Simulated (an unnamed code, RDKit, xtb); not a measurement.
**C4H11BSSi: ranking a sample of isomers**

A sample of isomers of C4H11BSSi is drawn. Aim: find which of them has the lowest free energy at 298.15 K, then its properties. The sample is small against all isomers, and the most stable one of this formula need not be in it.

The funnel: GFN2-xTB relaxations, single points with a density functional, relaxations at r2SCAN-D4/def2-SVP, harmonic vibrations (at GFN2-xTB), and a last energy at a higher level. All values are calculated.

1 further run of the same task is left out (set aside as unsound or not needed).

**1. Drawing up candidates**

Isomers were taken from a list of plausible structures; this is a sample, not all of them. That gives 9 candidates.

```csv
label,SMILES,spin
c288,CC1=C[S@+]([SiH3])[BH2-]C1,singlet
c412,C=CCBCS[SiH3],singlet
c533,C=C([SiH3])B(C)SC,singlet
c548,BC1(SC)C[SiH2]C1,singlet
c576,CBS[Si@@H]1C[C@H]1C,singlet
c687,BCCC(=C)S[SiH3],singlet
c724,CB[C@@H]1C[SiH2]SC1,singlet
c863,CC#C[BH2-][S@+](C)[SiH3],singlet
c907,BC[Si@H](C=C)SC,singlet
```

Candidates are built by distance geometry, with a force field where one applies, in up to four conformers (letters a to d).

**2. Search with GFN2-xTB**

All 29 starts are relaxed the same way. One of them, c907a (taken from a list of plausible isomers, embedded by distance geometry and UFF), in full:

File start.xyz:

```xyz
18
c907a
C      0.269559     1.211412    -1.421188
C      0.093743    -0.266413     1.188460
C      1.270754    -0.896847     1.221069
C     -2.381265    -1.022509    -2.557653
B      0.529568     2.621422    -0.681414
S     -1.161078    -1.738136    -1.423486
Si    -0.789367     0.121183    -0.359191
H      0.148989     3.631699    -1.142964
H      1.080124     2.630474     0.372910
H     -0.255187     1.432509    -2.384360
H      1.258494     0.727587    -1.615291
H     -2.046779     0.788141    -0.050508
H     -0.386414     0.007133     2.191906
H      1.747453    -1.159791     0.304795
H      1.737245    -1.066802     2.187940
H     -3.250805    -0.568033    -1.993693
H     -2.745562    -1.777977    -3.214589
H     -1.897186    -0.230645    -3.162741
```

Launch:

```
$ xtb start.xyz --gfn 2 --opt
```

The program printed, cut to the lines that bear on the results:

```text
* xtb version 6.7.1
[...]
          :  # basis functions                  51          :
[...]
          :  # electrons                        40          :
[...]
          :  Hamiltonian                  GFN2-xTB          :
[...]
          :  net charge                          0          :
          :  unpaired electrons                  0          :
[...]
   *** convergence criteria satisfied after 15 iterations ***
[...]
   *** GEOMETRY OPTIMIZATION CONVERGED AFTER 44 ITERATIONS ***
[...]
   *** convergence criteria satisfied after 3 iterations ***
[...]
         ::                     SUMMARY                     ::
         :::::::::::::::::::::::::::::::::::::::::::::::::::::
         :: total energy             -20.340019721469 Eh    ::
         :: gradient norm              0.000608441642 Eh/a0 ::
         :: HOMO-LUMO gap              3.025922901771 eV    ::
         ::.................................................::
         :: SCC energy               -20.617588278056 Eh    ::
         :: -> isotropic ES            0.042723406992 Eh    ::
         :: -> anisotropic ES          0.004668178654 Eh    ::
         :: -> anisotropic XC          0.010032073724 Eh    ::
         :: -> dispersion             -0.013782610661 Eh    ::
         :: repulsion energy           0.277568556587 Eh    ::
         :: add. restraining           0.000000000000 Eh    ::
         :: total charge               0.000000000000 e     ::
         :::::::::::::::::::::::::::::::::::::::::::::::::::::
[...]
        20        2.0000           -0.3621450              -9.8545 (HOMO)
        21                         -0.2509444              -6.8285 (LUMO)
[...]
     #   Z          covCN         q      C6AA      α(0)
     1   6          3.623    -0.224    25.498     7.278
     2   6          2.784    -0.130    31.300     9.164
     3   6          2.850    -0.068    29.685     8.930
     4   6          3.745    -0.045    21.445     6.606
     5   5          2.831     0.229    17.840     7.054
     6  16          1.843    -0.343   156.041    21.025
     7  14          3.609     0.524    97.388    18.947
     8   1          0.939    -0.110     5.927     3.806
     9   1          0.939    -0.108     5.847     3.780
    10   1          0.925     0.031     2.577     2.510
    11   1          0.925     0.044     2.397     2.421
    12   1          0.916    -0.072     4.668     3.379
    13   1          0.925     0.026     2.637     2.540
    14   1          0.926     0.053     2.287     2.365
[...]
     #   Z sym  total        # sym  WBO       # sym  WBO       # sym  WBO
 ---------------------------------------------------------------------------
     1   6      3.971 --     5      1.128    10      0.965    11      0.961
                             7      0.797
     2   6      3.980 --     3      1.988    13      0.977     7      0.903
     3   6      3.989 --     2      1.988    14      0.975    15      0.973
     4   6      3.981 --     6      1.008    16      0.989    18      0.988
                            17      0.984
     5   5      3.211 --     1      1.128     8      0.981     9      0.981
     6  16      2.117 --     4      1.008     7      0.928
     7  14      3.644 --     6      0.928     2      0.903    12      0.866
                             1      0.797
     8   1      0.988 --     5      0.981
     9   1      0.988 --     5      0.981
    10   1      0.999 --     1      0.965
[...]
molecular dipole:
                 x           y           z       tot (Debye)
 q only:       -0.255       0.276       0.043
   full:       -0.255       0.672      -0.141       1.863
molecular quadrupole (traceless):
[...]
          | TOTAL ENERGY              -20.340019721469 Eh   |
          | GRADIENT NORM               0.000608441642 Eh/α |
          | HOMO-LUMO GAP               3.025922901771 eV   |
           -------------------------------------------------
[...]
```

**3. The minima found**

29 of the 29 relaxations converged; 3 ended on a minimum already found. 26 distinct structures remain, the lowest 22 here:

```csv
label,start,SMILES after,spin,energy (kcal/mol),note
c724a,drawn,CB[C@@H]1C[SiH2]SC1,singlet,0.0,
c724b,drawn,CB[C@@H]1C[SiH2]SC1,singlet,0.7,
c724d,drawn,CB[C@@H]1C[SiH2]SC1,singlet,0.9,
c288a,drawn,CC1=C[S@+]([SiH3])[BH2-]C1,singlet,1.0,
c724c,drawn,CB[C@@H]1C[SiH2]SC1,singlet,2.0,
c687c,drawn,C=C1CC[BH2-][S@@+]1[SiH3],singlet,6.8,bonds changed
c687a,drawn,BCCC(=C)S[SiH3],singlet,17.6,
c576a,drawn,CBS[Si@@H]1C[C@H]1C,singlet,18.0,
c576c,drawn,CBS[Si@@H]1C[C@H]1C,singlet,18.0,
c576d,drawn,CBS[Si@@H]1C[C@H]1C,singlet,18.3,
c412a,drawn,C=CC[B@@H-]1C[S@+]1[SiH3],singlet,20.9,bonds changed
c412c,drawn,C=CC[B@H-]1C[S@@+]1[SiH3],singlet,21.1,bonds changed
c412d,drawn,C=CC[B@@H-]1C[S@@+]1[SiH3],singlet,21.2,bonds changed
c412b,drawn,C=CC[B@@H-]1C[S@+]1[SiH3],singlet,21.8,bonds changed
c533a,drawn,C=C([SiH3])B(C)SC,singlet,27.8,
c548c,drawn,C[S@@+]1[BH2-]C12C[SiH2]C2,singlet,29.4,bonds changed
c548a,drawn,C[S@@+]1[BH2-]C12C[SiH2]C2,singlet,29.7,bonds changed
c863a,drawn,CC#C[BH2-][S@+](C)[SiH3],singlet,33.3,
c907a,drawn,BC[Si@H](C=C)SC,singlet,34.3,
c863b,drawn,CC#C[BH2-][S@+](C)[SiH3],singlet,34.5,
c907b,drawn,BC[Si@H](C=C)SC,singlet,34.6,
c907d,drawn,BC[Si@H](C=C)SC,singlet,34.8,
```

**4. Single points on the low minima**

A choice of the minima (the low ones first, few conformers of a pattern, up to a cap) and the lowest that fell apart get a single point at r2SCAN-D4/def2-SVP on the tight-binding geometry, and one at HF/STO-3G for comparison. The lowest singlets are also tried as triplets at the same geometry (label ending in t). Within 30 kcal/mol but not screened, among others: c724d, c724c, c576d. The first, c724a:

File input.yaml:

```yaml
basis:
  gaussian:
    orbitals: def2-SVP
crystal:
  periodic: [false, false, false]
  atoms:
    - {symbol: C, position_ang: [1.238871, -0.912209, 0.444124]}
    - {symbol: C, position_ang: [-0.775183, -0.938955, -1.410448]}
    - {symbol: C, position_ang: [-1.731539, 0.130156, -0.838317]}
    - {symbol: C, position_ang: [-1.596132, -1.911919, -2.240432]}
    - {symbol: B, position_ang: [-0.053598, -1.570805, -0.152742]}
    - {symbol: S, position_ang: [-2.589787, -1.016894, -3.505241]}
    - {symbol: Si, position_ang: [-2.849657, 0.705675, -2.270325]}
    - {symbol: H, position_ang: [1.563273, -0.005405, -0.060685]}
    - {symbol: H, position_ang: [1.117936, -0.685657, 1.502574]}
    - {symbol: H, position_ang: [2.062233, -1.625932, 0.395560]}
    - {symbol: H, position_ang: [-0.526466, -2.504026, 0.376965]}
    - {symbol: H, position_ang: [-0.080606, -0.428439, -2.087266]}
    - {symbol: H, position_ang: [-1.167833, 0.949258, -0.395767]}
    - {symbol: H, position_ang: [-2.336638, -0.307996, -0.041764]}
    - {symbol: H, position_ang: [-4.241488, 0.866114, -1.866417]}
    - {symbol: H, position_ang: [-2.324130, 1.877421, -2.961058]}
    - {symbol: H, position_ang: [-2.297235, -2.473078, -1.623086]}
    - {symbol: H, position_ang: [-0.967949, -2.611803, -2.788253]}
hamiltonian:
  xc: {name: r2SCAN}
  dispersion: d4
scf:
  lower_state_search: "off"
```

Launch:

```
$ dft run input.yaml --threads 4 --pin off --max-ram 7830MiB --events-out events.jsonl --progress --plain --runs-dir runs
```

The program printed, cut to the lines that bear on the results:

```text
Warning: RAYON_NUM_THREADS=4 ignored (pool sized by the plan → 4); use --threads N
Functional definition: r2SCAN
  name "r2SCAN"
[...]
1825 factors; their error is unknown
[...]
mean field -23703.29327917 eV, -871.0799613401 hartree, gradient 3.1e-6 eV, S^2 0.000000; 0 other end points of the search recorded, 0 dependent functions left out
reference -23703.29329164 eV, -871.0799617986 hartree; 35, 35 occupied and 126, 126 virtual orbitals, 1825 factors
Total energy: -23703.42475547 eV, -871.0847930052 hartree
Checks for a lower state left out: stability, starts, cluster_reference, orbital_swaps, neighbouring_geometries, increment
```

It took 3.3 s on 4 threads of Arm Neoverse V1, shared host; peak memory 0.23 GiB.

Relative energies in kcal/mol, each column from its lowest structure that stays in one piece:

```csv
label,SMILES,spin,GFN2-xTB,HF/STO-3G,r2SCAN-D4/def2-SVP
c724a,CB[C@@H]1C[SiH2]SC1,singlet,0.0,0.0,0.0
c724b,CB[C@@H]1C[SiH2]SC1,singlet,0.7,0.5,1.6
c576a,CBS[Si@@H]1C[C@H]1C,singlet,18.0,25.3,3.2
c576c,CBS[Si@@H]1C[C@H]1C,singlet,18.0,25.3,3.3
c533a,C=C([SiH3])B(C)SC,singlet,27.8,28.2,7.0
c288a,CC1=C[S@+]([SiH3])[BH2-]C1,singlet,1.0,27.6,21.0
c687c,C=C1CC[BH2-][S@@+]1[SiH3],singlet,6.8,34.1,26.2
c412d,C=CC[B@@H-]1C[S@@+]1[SiH3],singlet,21.2,50.0,26.7
c412a,C=CC[B@@H-]1C[S@+]1[SiH3],singlet,20.9,50.9,27.9
c412c,C=CC[B@H-]1C[S@@+]1[SiH3],singlet,21.1,52.8,28.4
c412b,C=CC[B@@H-]1C[S@+]1[SiH3],singlet,21.8,52.5,29.7
c548c,C[S@@+]1[BH2-]C12C[SiH2]C2,singlet,29.4,35.9,37.0
c548a,C[S@@+]1[BH2-]C12C[SiH2]C2,singlet,29.7,36.3,37.1
c687a,BCCC(=C)S[SiH3],singlet,17.6,61.9,41.1
c724at,CB[C@@H]1C[SiH2]SC1,triplet,–,–,102.8
c576at,CBS[Si@@H]1C[C@H]1C,triplet,–,–,110.7
```

Measured from c724a, GFN2-xTB misplaces c687a by 24 kcal/mol against r2SCAN-D4/def2-SVP, so minima dropped on its energies alone could hide the lowest isomer.

**5. Refinement at r2SCAN-D4/def2-SVP**

3 candidates are relaxed at r2SCAN-D4/def2-SVP (chosen among the lowest in one piece, one conformer a pattern). The first, c724a:

Edit input.yaml of step 4 so:

```diff
@@ -1,4 +1 @@
-basis:
-  gaussian:
-    orbitals: def2-SVP
 crystal:
@@ -24,6 +21,6 @@
     - {symbol: H, position_ang: [-0.967949, -2.611803, -2.788253]}
-hamiltonian:
-  xc: {name: r2SCAN}
-  dispersion: d4
-scf:
-  lower_state_search: "off"
+basis:
+  gaussian: {orbitals: def2-SVP}
+scf: {lower_state_search: "off"}
+hamiltonian: {xc: r2scan, dispersion: d4}
+relax: {f_tol: 0.006}
```

Launch:

```
$ dft run input.yaml --threads 4 --pin off --max-ram 7830MiB --events-out events.jsonl --progress --plain --runs-dir runs
```

The program printed, cut to the lines that bear on the results:

```text
Warning: RAYON_NUM_THREADS=4 ignored (pool sized by the plan → 4); use --threads N
[...]
[... 2 set-up lines as earlier in the session ...]
[...]
1825 factors; their error is unknown
[...]
mean field -23703.29327835 eV, -871.0799613101 hartree, gradient 6.6e-6 eV, S^2 0.000000; 0 other end points of the search recorded, 0 dependent functions left out
[...]
reference -23703.29329082 eV, -871.0799617685 hartree; 35, 35 occupied and 126, 126 virtual orbitals, 1825 factors
relax step   1: F+E_penalty+E_count = -23703.42474218 eV  Δ(F+E_penalty+E_count) = +0.000e0 eV  max|allowed force component| = 1.205e0 eV/Å  Δτ_max = 0.0000 Å  (19 SCF iters, accepted)
[...]
relax step   4: F+E_penalty+E_count = -23703.55717603 eV  Δ(F+E_penalty+E_count) = -3.333e-3 eV  max|allowed force component| = 7.234e-2 eV/Å  Δτ_max = 0.0261 Å  (21 SCF iters, accepted)
[...]
Atom 9 at     1.991397    -1.670089     0.294701 Å, force    -0.001766    -0.000095    -0.000709 eV/Å
Atom 10 at    -0.693933    -2.365543     0.462613 Å, force     0.000647     0.001803    -0.000132 eV/Å
Atom 11 at    -0.013043    -0.440918    -2.120145 Å, force     0.000005     0.000071    -0.000682 eV/Å
Atom 12 at    -1.133848     0.982955    -0.435011 Å, force     0.000324     0.000651     0.000232 eV/Å
Atom 13 at    -2.307758    -0.297374    -0.045359 Å, force    -0.000444    -0.000463    -0.000948 eV/Å
Atom 14 at    -4.249229     0.891037    -1.776806 Å, force    -0.000520    -0.001156     0.001149 eV/Å
Atom 15 at    -2.402629     1.911986    -2.950435 Å, force     0.001963    -0.001355     0.001311 eV/Å
Atom 16 at    -2.210521    -2.548403    -1.625605 Å, force    -0.001008     0.000001     0.000220 eV/Å
Atom 17 at    -0.925543    -2.625455    -2.858113 Å, force     0.001172    -0.000610     0.000649 eV/Å
Dipole moment:     0.314165     0.068783     0.376872 e Å
Checks for a lower state left out: stability, starts, cluster_reference, orbital_swaps, neighbouring_geometries, increment
```

Run time: 41 s. Hardware: 4 threads of Arm Neoverse V1, shared host; peak memory 0.24 GiB.

Energy change by step (eV): 0.0000, -0.1143, -0.1291, -0.1324, -0.1358, -0.1379, -0.1385, -0.1386, -0.1387, -0.1387, -0.1388, -0.1388.

After the run. Some bond lengths: C2–C3 1.560 Å, C2–C4 1.522 Å, C1–B5 1.561 Å, C2–B5 1.568 Å, C4–S6 1.865 Å, C3–Si7 1.906 Å, S6–Si7 2.148 Å, C1–H8 1.101 Å, C1–H9 1.102 Å, C1–H10 1.110 Å, B5–H11 1.217 Å, C2–H12 1.105 Å, C3–H13 1.103 Å, C3–H14 1.107 Å, Si7–H15 1.494 Å, Si7–H16 1.495 Å. Some angles: C2–C3–Si7 106.4°, C3–C2–C4 109.1°, C3–C2–B5 99.0°, C4–C2–B5 116.9°, C2–C4–S6 111.5°, C1–B5–C2 122.9°, C4–S6–Si7 92.6°, C3–Si7–S6 98.3°, C2–C3–H13 112.4°, C2–C3–H14 111.0°.

**6. After refinement**

```csv
label,spin,r2SCAN-D4/def2-SVP (kcal/mol),"r2SCAN-D4/def2-SVP, relaxed (kcal/mol)",time
c724a,singlet,0.0,0.0,41 s
c576a,singlet,3.2,3.0,84 s
c533a,singlet,7.0,8.3,39 s
```

c724a: Some bond lengths: C2–C3 1.560 Å, C2–C4 1.522 Å, C1–B5 1.561 Å, C2–B5 1.568 Å, C4–S6 1.865 Å, C3–Si7 1.906 Å, S6–Si7 2.148 Å, C1–H8 1.101 Å, C1–H9 1.102 Å, C1–H10 1.110 Å, B5–H11 1.217 Å, C2–H12 1.105 Å, C3–H13 1.103 Å, C3–H14 1.107 Å, Si7–H15 1.494 Å, Si7–H16 1.495 Å. Some angles: C2–C3–Si7 106.4°, C3–C2–C4 109.1°, C3–C2–B5 99.0°, C4–C2–B5 116.9°, C2–C4–S6 111.5°, C1–B5–C2 122.9°, C4–S6–Si7 92.6°, C3–Si7–S6 98.3°, C2–C3–H13 112.4°, C2–C3–H14 111.0°.

c576a: Some bond lengths: C2–C3 1.551 Å, C3–C4 1.514 Å, C1–B5 1.561 Å, B5–S6 1.806 Å, C2–Si7 1.857 Å, C3–Si7 1.867 Å, S6–Si7 2.154 Å, C1–H8 1.104 Å, C1–H9 1.101 Å, C1–H10 1.106 Å, B5–H11 1.210 Å, Si7–H12 1.485 Å, C2–H13 1.097 Å, C2–H14 1.098 Å, C3–H15 1.100 Å, C4–H16 1.105 Å. Some angles: C2–C3–C4 118.2°, C2–C3–Si7 65.1°, C4–C3–Si7 122.9°, C3–C2–Si7 65.7°, C1–B5–S6 127.2°, B5–S6–Si7 104.3°, C2–Si7–C3 49.2°, C2–Si7–S6 116.9°, C3–Si7–S6 120.7°, C2–C3–H15 113.1°.

c533a: Some bond lengths: C1–C2 1.353 Å, C2–B5 1.567 Å, C3–B5 1.576 Å, C4–S6 1.823 Å, B5–S6 1.800 Å, C2–Si7 1.882 Å, C1–H8 1.099 Å, C1–H9 1.099 Å, Si7–H10 1.495 Å, Si7–H11 1.497 Å, Si7–H12 1.496 Å, C3–H13 1.104 Å, C3–H14 1.105 Å, C3–H15 1.101 Å, C4–H16 1.099 Å, C4–H17 1.099 Å. Some angles: C1–C2–B5 122.3°, C1–C2–Si7 119.0°, B5–C2–Si7 118.7°, C2–B5–C3 123.5°, C2–B5–S6 114.6°, C3–B5–S6 121.8°, C4–S6–B5 105.1°, C2–C1–H8 122.7°, C2–C1–H9 121.5°, B5–C3–H13 111.1°.

**7. Are they minima? Harmonic frequencies**

The lowest few in one piece go on as finalists. In this search the thermal terms come from GFN2-xTB at its own nearest minimum. The first, c724a:

File start.xyz:

```xyz
18
c724a
C      1.213984    -0.898860     0.473762
C     -0.738020    -0.952957    -1.461473
C     -1.686901     0.127768    -0.857817
C     -1.561508    -1.940141    -2.276760
B     -0.097679    -1.488301    -0.133612
S     -2.639122    -1.064972    -3.522105
Si    -2.855392     0.663013    -2.265232
H      1.572319     0.031470     0.006082
H      1.181499    -0.779709     1.568736
H      1.991397    -1.670089     0.294701
H     -0.693933    -2.365543     0.462613
H     -0.013043    -0.440918    -2.120145
H     -1.133848     0.982955    -0.435011
H     -2.307758    -0.297374    -0.045359
H     -4.249229     0.891037    -1.776806
H     -2.402629     1.911986    -2.950435
H     -2.210521    -2.548403    -1.625605
H     -0.925543    -2.625455    -2.858113
```

Launch:

```
$ xtb start.xyz --gfn 2 --ohess tight
```

The program printed, cut to the lines that bear on the results:

```text
* xtb version 6.7.1
[...]
          :  # basis functions                  51          :
[...]
          :  # electrons                        40          :
[...]
          :  Hamiltonian                  GFN2-xTB          :
[...]
          :  net charge                          0          :
          :  unpaired electrons                  0          :
[...]
   *** convergence criteria satisfied after 14 iterations ***
[...]
   *** GEOMETRY OPTIMIZATION CONVERGED AFTER 10 ITERATIONS ***
[...]
   *** convergence criteria satisfied after 3 iterations ***
[...]
         ::                     SUMMARY                     ::
         :::::::::::::::::::::::::::::::::::::::::::::::::::::
         :: total energy             -20.394735014638 Eh    ::
         :: gradient norm              0.000248778718 Eh/a0 ::
         :: HOMO-LUMO gap              2.933481777218 eV    ::
         ::.................................................::
         :: SCC energy               -20.637574970107 Eh    ::
         :: -> isotropic ES            0.041534806775 Eh    ::
         :: -> anisotropic ES          0.004960660018 Eh    ::
         :: -> anisotropic XC          0.007626518905 Eh    ::
         :: -> dispersion             -0.014028691477 Eh    ::
         :: repulsion energy           0.242839955469 Eh    ::
         :: add. restraining           0.000000000000 Eh    ::
         :: total charge              -0.000000000000 e     ::
         :::::::::::::::::::::::::::::::::::::::::::::::::::::
[...]
        20        2.0000           -0.3579616              -9.7406 (HOMO)
        21                         -0.2501582              -6.8072 (LUMO)
[...]
molecular dipole:
                 x           y           z       tot (Debye)
 q only:        0.224       0.537       0.724
   full:        0.514       0.515       1.178       3.519
molecular quadrupole (traceless):
[...]
          | TOTAL ENERGY              -20.394735014642 Eh   |
          | TOTAL ENTHALPY            -20.244786656376 Eh   |
          | TOTAL FREE ENERGY         -20.290635522084 Eh   |
          | GRADIENT NORM               0.000248791188 Eh/α |
[...]
```

**8. Zero-point energy and free-energy terms**

As xtb prints them, at 298.15 K, with its own treatment of low modes:

```csv
label,SMILES,spin,lowest mode (cm⁻¹),zero-point (kcal/mol),G − E (kcal/mol)
c724a,CB[C@@H]1C[SiH2]SC1,singlet,56,87.4,65.3
c576a,CBS[Si@@H]1C[C@H]1C,singlet,12,87.9,64.9
c533a,C=C([SiH3])B(C)SC,singlet,22,84.2,60.8
```

**9. Energies at the top level**

Single points at CCSD(T)/def2-SVP + MP2/def2-TZVPP - MP2/def2-SVP on the refined geometries decide the order.

c724a, CCSD(T)/def2-SVP:

File input.yaml:

```yaml
crystal:
  periodic: [false, false, false]
  atoms:
    - {symbol: C, position_ang: [1.213984, -0.898860, 0.473762]}
    - {symbol: C, position_ang: [-0.738020, -0.952957, -1.461473]}
    - {symbol: C, position_ang: [-1.686901, 0.127768, -0.857817]}
    - {symbol: C, position_ang: [-1.561508, -1.940141, -2.276760]}
    - {symbol: B, position_ang: [-0.097679, -1.488301, -0.133612]}
    - {symbol: S, position_ang: [-2.639122, -1.064972, -3.522105]}
    - {symbol: Si, position_ang: [-2.855392, 0.663013, -2.265232]}
    - {symbol: H, position_ang: [1.572319, 0.031470, 0.006082]}
    - {symbol: H, position_ang: [1.181499, -0.779709, 1.568736]}
    - {symbol: H, position_ang: [1.991397, -1.670089, 0.294701]}
    - {symbol: H, position_ang: [-0.693933, -2.365543, 0.462613]}
    - {symbol: H, position_ang: [-0.013043, -0.440918, -2.120145]}
    - {symbol: H, position_ang: [-1.133848, 0.982955, -0.435011]}
    - {symbol: H, position_ang: [-2.307758, -0.297374, -0.045359]}
    - {symbol: H, position_ang: [-4.249229, 0.891037, -1.776806]}
    - {symbol: H, position_ang: [-2.402629, 1.911986, -2.950435]}
    - {symbol: H, position_ang: [-2.210521, -2.548403, -1.625605]}
    - {symbol: H, position_ang: [-0.925543, -2.625455, -2.858113]}
basis:
  gaussian:
    orbitals: def2-SVP
correlation:
  method: ccsd_t
  frozen_orbitals: {Si: 5, H: 0, B: 1, S: 5, C: 1}
```

Launch:

```
$ dft run input.yaml --threads 4 --pin off --max-ram 7830MiB --events-out events.jsonl --progress --plain --runs-dir runs
```

The program printed, cut to the lines that bear on the results:

```text
Warning: RAYON_NUM_THREADS=4 ignored (pool sized by the plan → 4); use --threads N
Functional definition: HF
  name "HF"
[...]
1626 factors; integrals over basis functions are off by at most 1.1e-3 eV
[...]
mean field -23638.54057915 eV, -868.7003435055 hartree, gradient 2.9e-6 eV, S^2 0.000000; 0 other end points of the search recorded, 0 dependent functions left out
15 core orbitals not correlated: weight in the atoms' cores, before any rotation towards them, 1.000 or more for the frozen orbitals, at most 0.000 for the correlated occupied ones
reference -23638.54057915 eV, -868.7003435055 hartree; 20, 20 occupied and 126, 126 virtual orbitals, 1626 factors
second order -23.84888991 eV of doubles, -0.00000000 eV of singles
cycle   1  -25.39579155 eV  change    -1.5e0 eV  update   1.1e-1
[...]
cycle   9  -26.22105682 eV  change   -2.6e-6 eV  update   2.8e-5
perturbative correction -0.87772765 eV, -0.0322558961 hartree
Total energy: -23665.63936362 eV, -869.6962054664 hartree
```

It took 50 s on 4 threads of Arm Neoverse V1, shared host; peak memory 1.6 GiB.

[end of part 1 of 2]
